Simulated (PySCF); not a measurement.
# C2H7AlO: the cost of one run

The runs use PySCF 2.14.0; levels as typed in each script, gas phase, geometry from GFN2-xTB.

## (1) The system as given

11 atoms, charge 0, spin multiplicity 1.

Bond lengths: C1–Al2 1.999 Å, C1–H5 1.093 Å, C1–H6 1.093 Å, C1–H7 1.091 Å, Al2–C3 1.999 Å, Al2–O4 1.647 Å, C3–H8 1.091 Å, C3–H9 1.093 Å, C3–H10 1.093 Å, O4–H11 0.946 Å. Angles: Al2–C1–H5 111.3°, Al2–C1–H6 111.3°, Al2–C1–H7 113.2°, H5–C1–H6 106.2°, H5–C1–H7 107.4°, H6–C1–H7 107.0°, C1–Al2–C3 124.3°, C1–Al2–O4 117.9°, C3–Al2–O4 117.8°, Al2–C3–H8 113.2°, Al2–C3–H9 111.3°, Al2–C3–H10 111.4°, H8–C3–H9 107.4°, H8–C3–H10 107.0°, H9–C3–H10 106.2°, Al2–O4–H11 179.9°.

Geometry (Å):

```
C     1.76851   -0.87979   -0.00093
Al    0.00023    0.05245    0.00480
C    -1.76720   -0.88202   -0.00093
O    -0.00167    1.69989   -0.00157
H     2.41658   -0.50776    0.79729
H     2.30715   -0.70584   -0.93637
H     1.68437   -1.96026    0.12351
H    -1.68169   -1.96239    0.12351
H    -2.41574   -0.51082    0.79729
H    -2.30606   -0.70876   -0.93637
H    -0.00208    2.64584   -0.00746
```

## (2) Density, bond paths and surface potential (PBE0/def2-tzvp)

Contents of input.py:

```python
import numpy as np
from pyscf import gto, scf, dft
from pyscf.scf import atom_ks, atom_hf
from scipy.linalg import block_diag

def solve(mol, dm0=None, hcore=None):
    mf = (dft.UKS if mol.spin else dft.RKS)(mol, xc='pbe0')
    mf.grids.level = 3
    mf = mf.density_fit(auxbasis='def2-universal-jkfit')
    mf.conv_tol, mf.max_cycle = 1e-8, 80
    if hcore is not None:
        mf.get_hcore = lambda *args: hcore
    mf.kernel(dm0)
    if not mf.converged:
        mf = mf.newton().run(mf.mo_coeff, mf.mo_occ, max_cycle=30)
    assert mf.converged, 'SCF not converged'
    return mf

mol = gto.M(atom='''
C      1.76851    -0.87979    -0.00093
Al     0.00023     0.05245     0.00480
C     -1.76720    -0.88202    -0.00093
O     -0.00167     1.69989    -0.00157
H      2.41658    -0.50776     0.79729
H      2.30715    -0.70584    -0.93637
H      1.68437    -1.96026     0.12351
H     -1.68169    -1.96239     0.12351
H     -2.41574    -0.51082     0.79729
H     -2.30606    -0.70876    -0.93637
H     -0.00208     2.64584    -0.00746
''', basis='def2-tzvp', charge=0, spin=0, verbose=4)
mf = solve(mol)
mf.analyze()
# spherically averaged free atoms, for the promolecule
atm = atom_ks.get_atm_nrks(mol, xc='pbe0')
pro = block_diag(*[(atm[a[0]][2] * atm[a[0]][3]) @ atm[a[0]][2].T for a in mol._atom])
np.savez('result.npz', e=mf.e_tot, c=mf.mo_coeff, occ=mf.mo_occ, eps=mf.mo_energy, pro=pro, dip=mf.dip_moment(verbose=0), s2=mf.spin_square()[0])
```

Run with:

```
> OMP_NUM_THREADS=1 python input.py
```

Q: Estimate wall time and peak memory on 1 thread of Arm Neoverse N1, shared host.

About 33 s, with a peak of 0.64 GiB.
